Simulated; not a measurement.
# AgCl (rocksalt type): Wannier functions and tight-binding models, part 2 of 3

Aim: build maximally localised Wannier functions for AgCl (rocksalt type) from several sets of trial orbitals, and check spreads and centres, and how well the models interpolate the bands. The runs, in order: PBE, anion s p, 6×6×6; PBE, anion s p, 4×4×4; PBE, anion s p, 8×8×8; PBE, anion p, 6×6×6; PBE, metal d and anion p, 6×6×6; PBE, metal d, 6×6×6; r2SCAN, anion s p, 6×6×6; r2SCAN, anion p, 6×6×6; r2SCAN, metal d and anion p, disentangled, 6×6×6; HSE06, anion s p, 6×6×6 (level, trial orbitals, Wannier mesh).

Plane waves, PAW.

**5. PBE, anion p, 6×6×6**

input.yaml

```yaml
crystal:
  lattice:
    - [0.0, 2.7731838126, 2.7731838126]
    - [2.7731838126, 0.0, 2.7731838126]
    - [2.7731838126, 2.7731838126, 0.0]
  atoms:
    - { symbol: Ag, position: [0.0, 0.0, 0.0] }
    - { symbol: Cl, position: [0.5, 0.5, 0.5] }
kpoints:
  mp_grid: { grid: [6, 6, 6] }
  band_path:
    path:
      - [[0.0, 0.0, 0.0], [0.5, 7.92366946314e-35, 0.5], [0.625, 0.25, 0.625]]
      - [[0.375, 0.375, 0.75], [0.0, 0.0, 0.0], [0.5, 0.5, 0.5], [0.5, 0.25, 0.75], [0.5, 7.92366946314e-35, 0.5]]
    npoints: 10
hamiltonian:
  xc: pbe
scf:
  occupations: { method: fixed }
  n_extra_bands: 6
output:
  forces: false
  stress: false
  eigenvalues: true
  wannier:
    kmesh: [6, 6, 6]
    projections: [{ species: Cl, l: p, shell: 3 }]
    minimise: true
    write_hr: true
    conv_tol: 1.0e-08
    max_iter: 3000
  write_density: true
  write_potential: true
  elf: true
  volumetric_format: npy
```

Started as:

```bash
$ dft run input.yaml --threads 4 --pin off --max-ram 3686MiB --backend cpu --events-out ev --progress --plain --runs-dir out
```

The program printed:

```text
Warning: RAYON_NUM_THREADS=4 ignored (pool sized by the plan → 4); use --threads N
scf.n_extra_bands = 6 over 13 filled bands (N_el = 26.0): the run solves 19 bands
Engine: dft, aarch64-unknown-linux-gnu
Pseudopotentials: kind: paw
Pseudopotential: Ag, paw, valence charge 19, recommended cutoff 420 eV (normal), Ag.paw
Pseudopotential: Cl, paw, valence charge 7, recommended cutoff 420 eV (normal), Cl.paw
Functional definition: PBE
  parameter kappa = 0.804
  parameter beta = 0.06672455060314922
  exchange = pbe_x(kappa = kappa, mu = beta*pi^2/3)
  correlation = pbe_c(beta = beta)
Crystal: 2 atoms, lattice volume = 42.655 Å³
Basis set: ecut = 420 eV, 869 PW (Γ)
Bands: 19, of which v1, the nominal top of the filled ones, is band 13 counted from 1 (12 counted from 0)
Symmetry: 48 space group operations
Space group: Fm-3m (ITA 225), of the structure as read, at distance tolerance 3.5e-5 Å
k-points: 16 of 216
Non-local potential: Ag, projectors of the file, l = 0: 3, l = 1: 2, l = 2: 2, l = 3: 1
Non-local potential: Cl, projectors of the file, l = 0: 2, l = 1: 2, l = 2: 2
PAW form: soft (Blöchl's): semilocal exchange-correlation on the pseudo side does not see the compensation charge
PAW one-centre angular grid: Ag, 590 points (default); XC on 64 Gauss nodes
PAW one-centre angular grid: Cl, 110 points (default); XC on 64 Gauss nodes
Initial density: superposition of atomic densities (neutral atoms: chi_scale 0, normalization atom), corrected by the library's trained network
Initial wavefunctions: pseudopotential atomic-orbital guess
Functional: x = pbe(κ = 0.804, μ = 0.2195149727645171), c = pbe(β = 0.06672455060314922)
SCF iter   1: F=—  HF=-8670.890078 eV  |F-HF|=—  |Δ(HF+E_count)|=         —  Δρ=5.59e-4  dr2=7.88e-5  ethr=1.77e-3  ⟨swp⟩=4.6  Hψ=1237  notcnv=0  defer=56
preconditioner: auto → none  [insulator: Δε(μ)=0.906 eV  Ē_g=12.840 eV  n_scr=14 (ndim 8)  ℏωp=24.1 eV  f_vac=0.036  ε∞_Penn≈4.5]
SCF iter   2: F=—  HF=-8670.890702 eV  |F-HF|=—  |Δ(HF+E_count)|=   6.23e-4  Δρ=2.22e-4  dr2=1.30e-5  ethr=3.03e-7  ⟨swp⟩=2.9  Hψ=748  notcnv=0  defer=62
SCF iter   3: F=—  HF=-8670.890713 eV  |F-HF|=—  |Δ(HF+E_count)|=   1.11e-5  Δρ=1.17e-4  dr2=2.20e-6  ethr=4.99e-8  ⟨swp⟩=2.0  Hψ=415  notcnv=0  defer=62
SCF iter   4: F=—  HF=-8670.890719 eV  |F-HF|=—  |Δ(HF+E_count)|=   5.74e-6  Δρ=4.54e-5  dr2=3.34e-7  ethr=8.45e-9  ⟨swp⟩=2.1  Hψ=403  notcnv=0  defer=62
iter 5 did not close the SCF: its close was put off for the readings that it lacked (scf_convergence_deferred on its scf_iter line)
SCF iter   5: F=-8670.890720 eV  HF=-8670.890720 eV  |F-HF|=6.15e-8  |Δ(HF+E_count)|=   1.20e-6  Δρ=9.22e-6  dr2=1.35e-8  ethr=1.29e-9  ⟨swp⟩=2.0  Hψ=422  notcnv=0  defer=63
SCF iter   6: F=-8670.890720 eV  HF=-8670.890720 eV  |F-HF|=1.06e-8  |Δ(HF+E_count)|=   7.14e-8  Δρ=6.53e-6  dr2=1.59e-8  ethr=5.19e-11  ⟨swp⟩=5.9  Hψ=1472  notcnv=0
SCF 1 converged in 6 iterations: F = -8670.890720 eV  dr2 = 1.59e-8
NSCF: frozen V_eff on 62 k-points
NSCF: frozen V_eff on 19 k-points
the Wannier pass solved 19 of the 216 points of its mesh, and has the states at the others by symmetry: states obtained by the crystal's operations at points that were solved too leave a residual of 4.86e-13 eV (read by the count's bands and the next), within 4.17e-6 eV
SCF converged after 6 iterations
Free energy (F): -8670.890720 eV
Harris-Foulkes:  -8670.890720 eV  (|F-HF|=1.06e-8)
Internal energy: -8670.890720 eV  (E = F + TS)
E sigma→0 (E₀):  -8670.890720 eV
Fermi energy:    8.103092 eV
--- Per-component energies (eV) ---
  E_band       = -358.448401
  E_kinetic    = 689.400883
  E_local      = -3210.655267  (includes V_loc(G=0)·N_el)
  E_nonlocal   = 112.623912
  E_hartree    = 1409.137092
  E_xc         = -290.089774
  E_vxc        = -354.320915  (∫ρ·V_xc dr)
  E_paw        = -4564.836776  (= ΣΔE_a)
  E_vpaw       = -413.780301  (= ΣTr[D̂ρ^β])
  E_aug_tail   = 0.000408  (compensation charges beyond the density's cutoff)
  E_ewald      = -2816.471198
  E_smearing   = -0.000000  (= −TS)
  E_closure    = -0.000000  (closes the sum)
  Σ components = -8670.890720   (vs F -8670.890720, Δ=0.00e0)
--- Band table (eV; the first three rows and the last of 16) ---
  k-point 0: bands = ["-81.5954", "-45.1319", "-45.1319", "-45.1319", "-7.0428", "5.6614", "5.6614", "5.6614", "5.7022", "5.7022", "5.7852", "5.7852", "5.7852", "9.0143", "18.7998", "18.7998", "18.7998", "20.4894", "21.4384"]
  k-point 1: bands = ["-81.5954", "-45.1326", "-45.1320", "-45.1320", "-6.9390", "4.6089", "4.8014", "4.8014", "5.7521", "5.7521", "5.9956", "6.8065", "6.8065", "10.1511", "16.9365", "18.1314", "18.1314", "19.9051", "19.9051"]
  k-point 2: bands = ["-81.5954", "-45.1340", "-45.1322", "-45.1322", "-6.7182", "3.3640", "4.1697", "4.1697", "5.9332", "5.9332", "6.2122", "7.7185", "7.7185", "11.7956", "15.1125", "16.4284", "16.4284", "20.6766", "20.6766"]
  k-point 15: bands = ["-81.5953", "-45.1342", "-45.1334", "-45.1330", "-6.5600", "3.9266", "4.0987", "4.4002", "5.9304", "6.1393", "6.1470", "6.1710", "6.7966", "11.6695", "15.8756", "16.2622", "17.0107", "20.6867", "22.1613"]
Wannier search: line search 1 of at most 3000: gauge-dependent spread (as the search counts it) 0.1290012 Å², largest recent change 4.1e-3 Å² and fall left 5.1e-7 Å² against conv_tol 1.0e-8 Å², 0 stops escaped
```

It took 0.87 s on 4 threads of Arm Neoverse V2, shared host; peak memory 0.3 GiB.

wannier.win names the bands that the functions span: combinations of 6-13 (counted from 1; 13 are filled). Combinations are drawn from entangled bands, so such a model needn't follow any one band.

The head of wannier.spreads.toml:

```toml
omega_i_ang2 = 8.120231038912568
omega_d_ang2 = 0.0000000000000000000000009681526282267408
omega_od_ang2 = 0.09917017391288944
omega_total_ang2 = 8.219401212825458
least_projectability = 0.8088844227788128
b_vectors_match_mmn = true
n_iter = 28
converged = true
rejected_fitted_steps = 2
```

The functions (centres in Å, on-site energies from the top of the filled bands):

| n | x | y | z | spread (Å²) | on-site (eV) | nearest atoms | distance (Å) |
| --- | --- | --- | --- | --- | --- | --- | --- |
| 1 | 2.773 | 2.773 | 2.773 | 2.740 | -3.222 | Cl2 | 0.00 |
| 2 | 2.773 | 2.773 | 2.773 | 2.740 | -3.222 | Cl2 | 0.00 |
| 3 | 2.773 | 2.773 | 2.773 | 2.740 | -3.222 | Cl2 | 0.00 |

The largest hoppings ⟨m, 0|H|n, R⟩, one of each Hermitian pair (signs follow the phases of the functions):

| m | n | R | distance (Å) | t (eV) |
| --- | --- | --- | --- | --- |
| 3 | 3 | 1 -1 0 | 3.92 | 0.448 |
| 1 | 1 | 1 0 0 | 3.92 | 0.448 |
| 2 | 2 | 1 0 -1 | 3.92 | 0.448 |
| 3 | 1 | 0 1 0 | 3.92 | -0.277 |
| 1 | 3 | 0 1 0 | 3.92 | -0.277 |
| 3 | 2 | 0 1 -1 | 3.92 | 0.277 |
| 2 | 3 | 0 1 -1 | 3.92 | 0.277 |
| 1 | 2 | 0 0 1 | 3.92 | 0.277 |
| 2 | 1 | 0 0 1 | 3.92 | 0.277 |
| 1 | 1 | 0 1 0 | 3.92 | 0.230 |
| 2 | 2 | 0 1 -1 | 3.92 | 0.230 |
| 2 | 2 | 0 0 1 | 3.92 | 0.230 |
| 1 | 1 | 0 0 1 | 3.92 | 0.230 |
| 3 | 3 | 0 1 -1 | 3.92 | 0.230 |

Interpolated bands at the corners of the path, eV from the top of the filled bands:

| point | e1 | e2 | e3 |
| --- | --- | --- | --- |
| Γ | -2.32 | -2.32 | -2.32 |
| X | -4.32 | -3.05 | -3.05 |
| U | -4.18 | -4.17 | -2.73 |
| K | -4.18 | -4.17 | -2.73 |
| Γ | -2.32 | -2.32 | -2.32 |
| L | -5.15 | -0.90 | -0.90 |
| W | -3.97 | -3.97 | -3.73 |
| X | -4.32 | -3.05 | -3.05 |

Along the path each interpolated band stays within 0.47, 0.87, 0.86 eV of the nearest computed level, from the lowest band up.

**6. PBE, metal d and anion p, 6×6×6**

input.yaml, as its differences from that of step 5:

```diff
@@ -26,3 +26,3 @@
     kmesh: [6, 6, 6]
-    projections: [{ species: Cl, l: p, shell: 3 }]
+    projections: [{ species: Ag, l: d, shell: 4 }, { species: Cl, l: p, shell: 3 }]
     minimise: true
```

Started as:

```bash
$ dft run input.yaml --threads 4 --pin off --max-ram 3686MiB --backend cpu --events-out ev --progress --plain --runs-dir out
```

The program printed:

```text
Warning: RAYON_NUM_THREADS=4 ignored (pool sized by the plan → 4); use --threads N
scf.n_extra_bands = 6 over 13 filled bands (N_el = 26.0): the run solves 19 bands
Engine: dft, aarch64-unknown-linux-gnu
Pseudopotentials: kind: paw
Pseudopotential: Ag, paw, valence charge 19, recommended cutoff 420 eV (normal), Ag.paw
Pseudopotential: Cl, paw, valence charge 7, recommended cutoff 420 eV (normal), Cl.paw
Functional definition: PBE
  parameter kappa = 0.804
  parameter beta = 0.06672455060314922
  exchange = pbe_x(kappa = kappa, mu = beta*pi^2/3)
  correlation = pbe_c(beta = beta)
Crystal: 2 atoms, lattice volume = 42.655 Å³
Basis set: ecut = 420 eV, 869 PW (Γ)
Bands: 19, of which v1, the nominal top of the filled ones, is band 13 counted from 1 (12 counted from 0)
Symmetry: 48 space group operations
Space group: Fm-3m (ITA 225), of the structure as read, at distance tolerance 3.5e-5 Å
k-points: 16 of 216
Non-local potential: Ag, projectors of the file, l = 0: 3, l = 1: 2, l = 2: 2, l = 3: 1
Non-local potential: Cl, projectors of the file, l = 0: 2, l = 1: 2, l = 2: 2
PAW form: soft (Blöchl's): semilocal exchange-correlation on the pseudo side does not see the compensation charge
PAW one-centre angular grid: Ag, 590 points (default); XC on 64 Gauss nodes
PAW one-centre angular grid: Cl, 110 points (default); XC on 64 Gauss nodes
Initial density: superposition of atomic densities (neutral atoms: chi_scale 0, normalization atom), corrected by the library's trained network
Initial wavefunctions: pseudopotential atomic-orbital guess
Functional: x = pbe(κ = 0.804, μ = 0.2195149727645171), c = pbe(β = 0.06672455060314922)
SCF iter   1: F=—  HF=-8670.890078 eV  |F-HF|=—  |Δ(HF+E_count)|=         —  Δρ=5.59e-4  dr2=7.88e-5  ethr=1.77e-3  ⟨swp⟩=4.6  Hψ=1237  notcnv=0  defer=56
preconditioner: auto → none  [insulator: Δε(μ)=0.906 eV  Ē_g=12.840 eV  n_scr=14 (ndim 8)  ℏωp=24.1 eV  f_vac=0.036  ε∞_Penn≈4.5]
SCF iter   2: F=—  HF=-8670.890702 eV  |F-HF|=—  |Δ(HF+E_count)|=   6.23e-4  Δρ=2.22e-4  dr2=1.30e-5  ethr=3.03e-7  ⟨swp⟩=2.9  Hψ=748  notcnv=0  defer=62
SCF iter   3: F=—  HF=-8670.890713 eV  |F-HF|=—  |Δ(HF+E_count)|=   1.11e-5  Δρ=1.17e-4  dr2=2.20e-6  ethr=4.99e-8  ⟨swp⟩=2.0  Hψ=415  notcnv=0  defer=62
SCF iter   4: F=—  HF=-8670.890719 eV  |F-HF|=—  |Δ(HF+E_count)|=   5.74e-6  Δρ=4.54e-5  dr2=3.34e-7  ethr=8.45e-9  ⟨swp⟩=2.1  Hψ=403  notcnv=0  defer=62
iter 5 did not close the SCF: its close was put off for the readings that it lacked (scf_convergence_deferred on its scf_iter line)
SCF iter   5: F=-8670.890720 eV  HF=-8670.890720 eV  |F-HF|=6.15e-8  |Δ(HF+E_count)|=   1.20e-6  Δρ=9.22e-6  dr2=1.35e-8  ethr=1.29e-9  ⟨swp⟩=2.0  Hψ=422  notcnv=0  defer=63
SCF iter   6: F=-8670.890720 eV  HF=-8670.890720 eV  |F-HF|=1.06e-8  |Δ(HF+E_count)|=   7.14e-8  Δρ=6.53e-6  dr2=1.59e-8  ethr=5.19e-11  ⟨swp⟩=5.9  Hψ=1472  notcnv=0
SCF 1 converged in 6 iterations: F = -8670.890720 eV  dr2 = 1.59e-8
NSCF: frozen V_eff on 62 k-points
NSCF: frozen V_eff on 19 k-points
the Wannier pass solved 19 of the 216 points of its mesh, and has the states at the others by symmetry: states obtained by the crystal's operations at points that were solved too leave a residual of 4.86e-13 eV (read by the count's bands and the next), within 4.17e-6 eV
SCF converged after 6 iterations
Free energy (F): -8670.890720 eV
Harris-Foulkes:  -8670.890720 eV  (|F-HF|=1.06e-8)
Internal energy: -8670.890720 eV  (E = F + TS)
E sigma→0 (E₀):  -8670.890720 eV
Fermi energy:    8.103092 eV
--- Per-component energies (eV) ---
  E_band       = -358.448401
  E_kinetic    = 689.400883
  E_local      = -3210.655267  (includes V_loc(G=0)·N_el)
  E_nonlocal   = 112.623912
  E_hartree    = 1409.137092
  E_xc         = -290.089774
  E_vxc        = -354.320915  (∫ρ·V_xc dr)
  E_paw        = -4564.836776  (= ΣΔE_a)
  E_vpaw       = -413.780301  (= ΣTr[D̂ρ^β])
  E_aug_tail   = 0.000408  (compensation charges beyond the density's cutoff)
  E_ewald      = -2816.471198
  E_smearing   = -0.000000  (= −TS)
  E_closure    = -0.000000  (closes the sum)
  Σ components = -8670.890720   (vs F -8670.890720, Δ=0.00e0)
--- Band table (eV; the first three rows and the last of 16) ---
  k-point 0: bands = ["-81.5954", "-45.1319", "-45.1319", "-45.1319", "-7.0428", "5.6614", "5.6614", "5.6614", "5.7022", "5.7022", "5.7852", "5.7852", "5.7852", "9.0143", "18.7998", "18.7998", "18.7998", "20.4894", "21.4384"]
  k-point 1: bands = ["-81.5954", "-45.1326", "-45.1320", "-45.1320", "-6.9390", "4.6089", "4.8014", "4.8014", "5.7521", "5.7521", "5.9956", "6.8065", "6.8065", "10.1511", "16.9365", "18.1314", "18.1314", "19.9051", "19.9051"]
  k-point 2: bands = ["-81.5954", "-45.1340", "-45.1322", "-45.1322", "-6.7182", "3.3640", "4.1697", "4.1697", "5.9332", "5.9332", "6.2122", "7.7185", "7.7185", "11.7956", "15.1125", "16.4284", "16.4284", "20.6766", "20.6766"]
  k-point 15: bands = ["-81.5953", "-45.1342", "-45.1334", "-45.1330", "-6.5600", "3.9266", "4.0987", "4.4002", "5.9304", "6.1393", "6.1470", "6.1710", "6.7966", "11.6695", "15.8756", "16.2622", "17.0107", "20.6867", "22.1613"]
Wannier search: line search 1 of at most 3000: gauge-dependent spread (as the search counts it) 0.2198956 Å², largest recent change 1.2e-2 Å² and fall left 2.3e-6 Å² against conv_tol 1.0e-8 Å², 0 stops escaped
```

It took 1.2 s on 4 threads of Arm Neoverse V2, shared host; peak memory 0.3 GiB.

wannier.win names the bands that the functions span: 6-13 (counted from 1; 13 are filled).

The head of wannier.spreads.toml:

```toml
omega_i_ang2 = 8.271437195656802
omega_d_ang2 = 0.0000000000000000000000008800402260591906
omega_od_ang2 = 0.1993395389348057
omega_total_ang2 = 8.470776734591608
least_projectability = 0.8757796539237938
b_vectors_match_mmn = true
n_iter = 37
converged = true
rejected_fitted_steps = 2
```

The functions (centres in Å, on-site energies from the top of the filled bands):

| n | x | y | z | spread (Å²) | on-site (eV) | nearest atoms | distance (Å) |
| --- | --- | --- | --- | --- | --- | --- | --- |
| 1 | 0.000 | 0.000 | 0.000 | 0.766 | -2.154 | Ag1 | 0.00 |
| 2 | 0.000 | 0.000 | 0.000 | 0.765 | -2.155 | Ag1 | 0.00 |
| 3 | 0.000 | 0.000 | 0.000 | 0.769 | -2.147 | Ag1 | 0.00 |
| 4 | 0.000 | 0.000 | 0.000 | 0.769 | -2.147 | Ag1 | 0.00 |
| 5 | 0.000 | 0.000 | 0.000 | 0.753 | -2.178 | Ag1 | 0.00 |
| 6 | 2.773 | 2.773 | 2.773 | 1.549 | -3.207 | Cl2 | 0.00 |
| 7 | 2.773 | 2.773 | 2.773 | 1.549 | -3.206 | Cl2 | 0.00 |
| 8 | 2.773 | 2.773 | 2.773 | 1.549 | -3.206 | Cl2 | 0.00 |

The largest hoppings ⟨m, 0|H|n, R⟩, one of each Hermitian pair (signs follow the phases of the functions):

| m | n | R | distance (Å) | t (eV) |
| --- | --- | --- | --- | --- |
| 6 | 1 | 0 0 1 | 2.77 | 0.391 |
| 6 | 1 | 1 1 0 | 2.77 | -0.391 |
| 6 | 2 | 0 0 1 | 2.77 | 0.391 |
| 6 | 2 | 1 1 0 | 2.77 | -0.391 |
| 6 | 4 | 0 1 0 | 2.77 | 0.381 |
| 6 | 4 | 1 0 1 | 2.77 | -0.381 |
| 8 | 3 | 1 0 0 | 2.77 | -0.360 |
| 8 | 3 | 0 1 1 | 2.77 | 0.360 |
| 6 | 5 | 0 1 0 | 2.77 | -0.355 |
| 6 | 5 | 1 0 1 | 2.77 | 0.355 |
| 7 | 4 | 0 1 1 | 2.77 | -0.334 |
| 7 | 4 | 1 0 0 | 2.77 | 0.334 |
| 8 | 1 | 1 0 1 | 2.77 | 0.329 |
| 8 | 1 | 0 1 0 | 2.77 | -0.329 |

Interpolated bands at the corners of the path, eV from the top of the filled bands:

| point | e1 | e2 | e3 | e4 | e5 | e6 | e7 | e8 |
| --- | --- | --- | --- | --- | --- | --- | --- | --- |
| Γ | -2.44 | -2.44 | -2.44 | -2.40 | -2.40 | -2.32 | -2.32 | -2.32 |
| X | -4.32 | -3.05 | -3.05 | -2.77 | -2.21 | -1.96 | -1.96 | -1.87 |
| U | -4.21 | -4.17 | -3.78 | -2.31 | -2.02 | -1.84 | -1.65 | -1.05 |
| K | -4.21 | -4.17 | -3.78 | -2.31 | -2.02 | -1.84 | -1.65 | -1.05 |
| Γ | -2.44 | -2.44 | -2.44 | -2.40 | -2.40 | -2.32 | -2.32 | -2.32 |
| L | -5.24 | -4.15 | -4.15 | -2.08 | -2.08 | -1.76 | 0.00 | 0.00 |
| W | -4.19 | -3.99 | -3.99 | -1.99 | -1.99 | -1.96 | -1.96 | -1.18 |
| X | -4.32 | -3.05 | -3.05 | -2.77 | -2.21 | -1.96 | -1.96 | -1.87 |

Along the path each interpolated band stays within 0.01, 0.01, 0.01, 0.00, 0.01, 0.00, 0.01, 0.02 eV of the nearest computed level, from the lowest band up.

**7. PBE, metal d, 6×6×6**

input.yaml, as its differences from that of step 6:

```diff
@@ -26,3 +26,3 @@
     kmesh: [6, 6, 6]
-    projections: [{ species: Ag, l: d, shell: 4 }, { species: Cl, l: p, shell: 3 }]
+    projections: [{ species: Ag, l: d, shell: 4 }]
     minimise: true
```

Started as:

```bash
$ dft run input.yaml --threads 4 --pin off --max-ram 3686MiB --backend cpu --events-out ev --progress --plain --runs-dir out
```

The program printed, cut to the lines that bear on the results:

```text
Warning: RAYON_NUM_THREADS=4 ignored (pool sized by the plan → 4); use --threads N
scf.n_extra_bands = 6 over 13 filled bands (N_el = 26.0): the run solves 19 bands
[...]
Pseudopotentials: kind: paw
Pseudopotential: Ag, paw, valence charge 19, recommended cutoff 420 eV (normal), Ag.paw
Pseudopotential: Cl, paw, valence charge 7, recommended cutoff 420 eV (normal), Cl.paw
Functional definition: PBE
[...]
Crystal: 2 atoms, lattice volume = 42.655 Å³
[...]
E sigma→0 (E₀):  -8670.890720 eV
Fermi energy:    8.103092 eV
[...]
--- Band table (eV; the first three rows and the last of 16) ---
  k-point 0: bands = ["-81.5954", "-45.1319", "-45.1319", "-45.1319", "-7.0428", "5.6614", "5.6614", "5.6614", "5.7022", "5.7022", "5.7852", "5.7852", "5.7852", "9.0143", "18.7998", "18.7998", "18.7998", "20.4894", "21.4384"]
[...]
Wannier search: line search 1 of at most 3000: gauge-dependent spread (as the search counts it) 0.0483743 Å², largest recent change 9.4e-3 Å² and fall left 7.5e-7 Å² against conv_tol 1.0e-8 Å², 0 stops escaped
```

Wall time 0.95 s (4 threads of Arm Neoverse V2, shared host); peak memory 0.3 GiB.

wannier.win names the bands that the functions span: combinations of 6-13 (counted from 1; 13 are filled). Combinations are drawn from entangled bands, so such a model needn't follow any one band.

The head of wannier.spreads.toml:

```toml
omega_i_ang2 = 6.963941230417145
omega_d_ang2 = 0.000000000000000000000000025414646922764184
omega_od_ang2 = 0.046069152075462326
omega_total_ang2 = 7.010010382492608
least_projectability = 0.8353222047932354
b_vectors_match_mmn = true
n_iter = 23
converged = true
rejected_fitted_steps = 0
```

The functions (centres in Å, on-site energies from the top of the filled bands):

| n | x | y | z | spread (Å²) | on-site (eV) | nearest atoms | distance (Å) |
| --- | --- | --- | --- | --- | --- | --- | --- |
| 1 | 0.000 | 0.000 | 0.000 | 1.709 | -2.269 | Ag1 | 0.00 |
| 2 | 0.000 | 0.000 | 0.000 | 1.198 | -2.112 | Ag1 | 0.00 |
| 3 | 0.000 | 0.000 | 0.000 | 1.198 | -2.112 | Ag1 | 0.00 |
| 4 | 0.000 | 0.000 | 0.000 | 1.709 | -2.269 | Ag1 | 0.00 |
| 5 | 0.000 | 0.000 | 0.000 | 1.198 | -2.112 | Ag1 | 0.00 |

Interpolated bands at the corners of the path, eV from the top of the filled bands:

| point | e1 | e2 | e3 | e4 | e5 |
| --- | --- | --- | --- | --- | --- |
| Γ | -2.44 | -2.44 | -2.44 | -2.40 | -2.40 |
| X | -2.77 | -2.21 | -1.96 | -1.96 | -1.87 |
| U | -2.35 | -2.13 | -2.04 | -1.87 | -1.65 |
| K | -2.35 | -2.13 | -2.04 | -1.87 | -1.65 |
| Γ | -2.44 | -2.44 | -2.44 | -2.40 | -2.40 |
| L | -3.26 | -3.26 | -2.07 | -2.07 | -1.85 |
| W | -2.01 | -2.01 | -1.96 | -1.90 | -1.90 |
| X | -2.77 | -2.21 | -1.96 | -1.96 | -1.87 |

Along the path each interpolated band stays within 0.97, 0.95, 0.26, 0.26, 0.19 eV of the nearest computed level, from the lowest band up.

[end of part 2 of 3]
